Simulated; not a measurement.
# Ti3W2C5: from a guess to a relaxed structure, part 3 of 4

The task: take a trial cell of Ti3W2C5 to zero force and stress.

DFT PBE, scalar-relativistic, plane waves, PAW. Earlier steps stand in the parts before.

## Step 4: Spin check on a coarse mesh

Input file input.yaml:

```yaml
crystal:
  lattice:
    - [-1.5386892376, 1.5386892376, 10.8037642125]
    - [1.5386892376, -1.5386892376, 10.8037642125]
    - [1.5386892376, 1.5386892376, -10.8037642125]
  atoms:
    - { symbol: Ti, position: [0.79881817, 0.79881817, 0.0], spin: 1.0 }
    - { symbol: Ti, position: [0.0, 0.0, 0.0], spin: 1.0 }
    - { symbol: Ti, position: [0.20118183, 0.20118183, 0.0], spin: 1.0 }
    - { symbol: W, position: [0.4001574554, 0.4001574554, 0.0] }
    - { symbol: W, position: [0.5998425446, 0.5998425446, 0.0] }
    - { symbol: C, position: [0.8997012496, 0.8997012496, 0.0] }
    - { symbol: C, position: [0.5, 0.5, 0.0] }
    - { symbol: C, position: [0.1002987504, 0.1002987504, 0.0] }
    - { symbol: C, position: [0.6996247842, 0.6996247842, 0.0] }
    - { symbol: C, position: [0.3003752158, 0.3003752158, 0.0] }
basis:
  ecutwfc: 420
kpoints:
  mp_grid: { grid: [8, 8, 8] }
hamiltonian:
  xc: pbe
scf:
  occupations: { method: gaussian, width: 0.1 }
  lower_state_search: "off"
output:
  forces: true
  stress: true
  eigenvalues: true
  populations: true
magnetization:
  spin_polarized: true
```

Command:

```
$ dft run input.yaml --threads 4 --pin off --max-ram 8192MiB --backend cpu --events-out ev --progress --plain --runs-dir out
```

The program printed (excerpt; [...] marks lines left out):

```text
[...]
SCF converged after 18 iterations
Magnetization: -0.0000 μB (42.0000 up, 42.0000 down)
Absolute magnetization: 0.0000 μB (∫|ρ↑−ρ↓|, with the PAW one-centre terms)
Spin contamination: 0.0000 ħ² per cell (⟨S²⟩ above its minimum at these occupations)
[...]
Free energy (F): -29528.404571 eV
[...]
E sigma→0 (E₀):  -29528.391409 eV
Entropy (-TS):   -0.026325 eV (-2.632 meV/atom)
Fermi energy:    17.972332 eV
[...]
--- Löwdin populations: 10 sites ---
  site symbol       q [e]    m [muB]
     0     Ti     11.1866    -0.0000
     1     Ti     11.2285     0.0000
     2     Ti     11.1866    -0.0000
     3      W     13.0427    -0.0000
     4      W     13.0427    -0.0000
     5      C      4.7907     0.0000
     6      C      4.8191     0.0000
     7      C      4.7907     0.0000
     8      C      4.8140     0.0000
     9      C      4.8140     0.0000
  spilling = 0.003385 (of n_electrons = 84.000000)
```

It took 30 s on 4 threads of Arm Neoverse V1, shared host; peak memory 0.78 GiB.

By site:

```csv
atom,Löwdin electrons
Ti1,11.19
Ti2,11.23
Ti3,11.19
W4,13.04
W5,13.04
C6,4.79
C7,4.82
C8,4.79
C9,4.81
C10,4.81
```

The Löwdin counts miss 0.28 of the 84 electrons, which the atomic orbitals do not span, so they are no charges.

The same cell is solved with trial moments on Ti. The largest site moment that stays is 0.00 μB and the cell's total 0.00 μB. The workflow keeps spin only above 0.25 μB on a site, so the next run goes without spin.

[end of part 3 of 4]
